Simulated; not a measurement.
# CaH (charge +1): ladder of methods at one geometry

Aim: a ladder of methods at one geometry, for CaH (charge +1), run from a script. SMILES: [CaH+].

Program: an electronic-structure code, driven from Python. The levels of theory stand in the script. These are calculated values, not measurements.

## Step 1: The system

Bond lengths: Ca1–H2 1.863 Å.

No structure file is read: the coordinates are typed or built in the script.

## Step 2: The code

Contents of methods_cah.py:

```python
'''CaH(+) at several levels of theory.'''

from pathlib import Path
import argparse

import dft as az
from ase import Atoms
import numpy as np

parser = argparse.ArgumentParser(description='CaH(+) at several levels of theory.')
parser.add_argument('--basis-set', default='def2-SVP', help='basis')
parser.add_argument('--charge', type=int, default=1, help='electrons removed')
args = parser.parse_args()


def main() -> None:
    atoms = Atoms(['Ca', 'H'], positions=[
        (0.9315, 0.0, 0.0),
        (-0.9315, 0.0, 0.0),
    ])
    molecule = az.Crystal.molecule_from_ase(atoms)

    calculation = (
        molecule.calculation()
        .basis(gaussian=args.basis_set)
        .charge(args.charge)
    )

    print('functional    E (Ha)        dipole (D)   HOMO (eV)  LUMO (eV)')
    for name in ['hf', 'b3lyp', 'blyp', 'lc_wpbe']:
        summary = calculation.functional(name).forces().orbitals().run(threads=1, runs_dir='runs').report
        lines = Path(summary['orbitals_path']).read_text().splitlines()
        field_of = lambda key: [line.split('=')[1].strip() for line in lines if line.startswith(key)]
        orbitals = [(27.211386 * float(e), s, float(n)) for e, s, n in zip(field_of('Ene='), field_of('Spin='), field_of('Occup='))]
        homo = max(e for e, _, n in orbitals if n > 0.5)
        lumo = min(e for e, _, n in orbitals if n < 0.5)
        dipole = 4.803205 * np.linalg.norm(summary['charge_distribution']['dipole_moment_e_ang'])
        print(f'{name:10s} {summary["free_energy_ev"] / 27.211386246:14.6f} {dipole:9.3f} {homo:11.3f} {lumo:10.3f}')


if __name__ == '__main__':
    main()
```

## Step 3: The calls as engine input

The engine receives this input (first run):

```yaml
crystal:
  periodic: [false, false, false]
  atoms:
    - { symbol: Ca, position_ang: [0.9315, 0.0, 0.0] }
    - { symbol: H, position_ang: [-0.9315, 0.0, 0.0] }
basis:
  gaussian:
    orbitals: def2-SVP
hamiltonian:
  xc: hf
total_charge: 1.0
output:
  orbitals: {}
  forces: true
```

## Step 4: Launch

Run with:

```console
> python methods_cah.py
```

What it wrote:

```text
functional    E (Ha)        dipole (D)   HOMO (eV)  LUMO (eV)
hf            -677.013874     6.217     -14.313     -5.058
b3lyp         -677.849614     4.961     -11.730     -7.565
blyp          -677.835051     4.560     -10.789     -8.048
lc_wpbe       -677.675043     5.644     -14.393     -5.293
```

It took 2.5 s on 1 thread of Arm Neoverse V2, shared host; peak memory 0.15 GiB.

## Step 5: What changed from run to run

The engine's inputs for the other runs:

Run 2, against run 1:

```diff
@@ -10 +10 @@
-  xc: hf
+  xc: b3lyp
```

Run 3, against run 1:

```diff
@@ -10 +10 @@
-  xc: hf
+  xc: blyp
```

Run 4, against run 1:

```diff
@@ -10 +10 @@
-  xc: hf
+  xc: lc_wpbe
```

Lines on the test bed's own set-up are left out of the output.

A comment line of the script is reworded here; the code is as run.

## Step 6: The engine's runs

From the records of these 4 runs:

```tsv
run	functional	energy (eV)	SCF cycles	CPU time (s)
1	hf	-18422.4860	12	0.15
2	b3lyp	-18445.2277	13	0.57
3	blyp	-18444.8314	15	0.54
4	lc_wpbe	-18440.4774	14	0.7
```

Totals under unlike functionals or potentials can't be compared directly.

The fields below are those of run 1.

## Step 7: Orbitals and fields

Orbitals, density, ELF and potential are computed afterwards from the orbital file.

Frontier orbitals at Hartree-Fock/def2-SVP, with the share of their density that lies nearest to each atom:

```tsv
orbital	energy (eV)	lies on
HOMO	-14.31	H2 88 %; Ca1 12 %
LUMO	-5.06	Ca1 92 %; H2 8 %
```

ELF in a plane through or near 2 of the atoms.

Values, 10 rows by 14 columns:
```
0.00 0.00 0.00 0.00 0.00 0.02 0.03 0.02 0.00 0.00 0.00 0.00 0.00 0.00
0.00 0.00 0.00 0.10 0.43 0.73 0.68 0.12 0.01 0.00 0.00 0.00 0.00 0.00
0.00 0.00 0.04 0.67 0.96 0.98 0.83 0.06 0.01 0.03 0.01 0.00 0.00 0.00
0.00 0.02 0.50 0.99 1.00 1.00 0.83 0.07 0.49 0.65 0.22 0.06 0.01 0.00
0.00 0.12 0.90 1.00 1.00 1.00 0.85 0.51 0.75 0.66 0.74 0.29 0.08 0.01
0.00 0.16 0.93 1.00 1.00 1.00 0.86 0.61 0.56 0.25 0.83 0.37 0.12 0.01
0.00 0.07 0.78 1.00 1.00 1.00 0.84 0.27 0.80 0.85 0.52 0.17 0.04 0.00
0.00 0.01 0.19 0.94 1.00 1.00 0.83 0.04 0.11 0.24 0.05 0.02 0.00 0.00
0.00 0.00 0.01 0.46 0.86 0.96 0.82 0.08 0.00 0.00 0.00 0.00 0.00 0.00
0.00 0.00 0.00 0.01 0.06 0.22 0.26 0.08 0.01 0.00 0.00 0.00 0.00 0.00
```
The map spans 7.1 Å across and 5.2 Å up, centred on the molecule. Atoms in the plane (x, y in Å): Ca1 (0.9, 0.0), H2 (-0.9, 0.0).

On the surface of density 0.002 e/bohr³ the electrostatic potential runs from 1.82 to 12.99 V.

## Step 8: Results

| quantity | value |
| --- | --- |
| runs compared | 4 |
| HOMO-LUMO gap of the mean field (Hartree-Fock/def2-SVP) | 9.26 eV |

What this shows: All 4 runs converged (12 to 15 cycles). What to keep in mind:
- The geometry is a force-field or estimated start, not a minimum of this method, and the basis set is short of its limit. A lower total doesn't mark the better method: functionals have no common bound, and MP2 and coupled cluster aren't variational.
- An ion's dipole depends on the origin; the program takes it about the centre of nuclear charge.
- b3lyp holds the VWN-RPA fit, as in Gaussian; the form of ORCA and Turbomole is b3lyp5.
- Levels such as HOMO and LUMO are orbital energies: with these approximate functionals they aren't the ionisation energy and electron affinity, and their gap isn't the fundamental gap. The dipole of an ion depends on the origin.
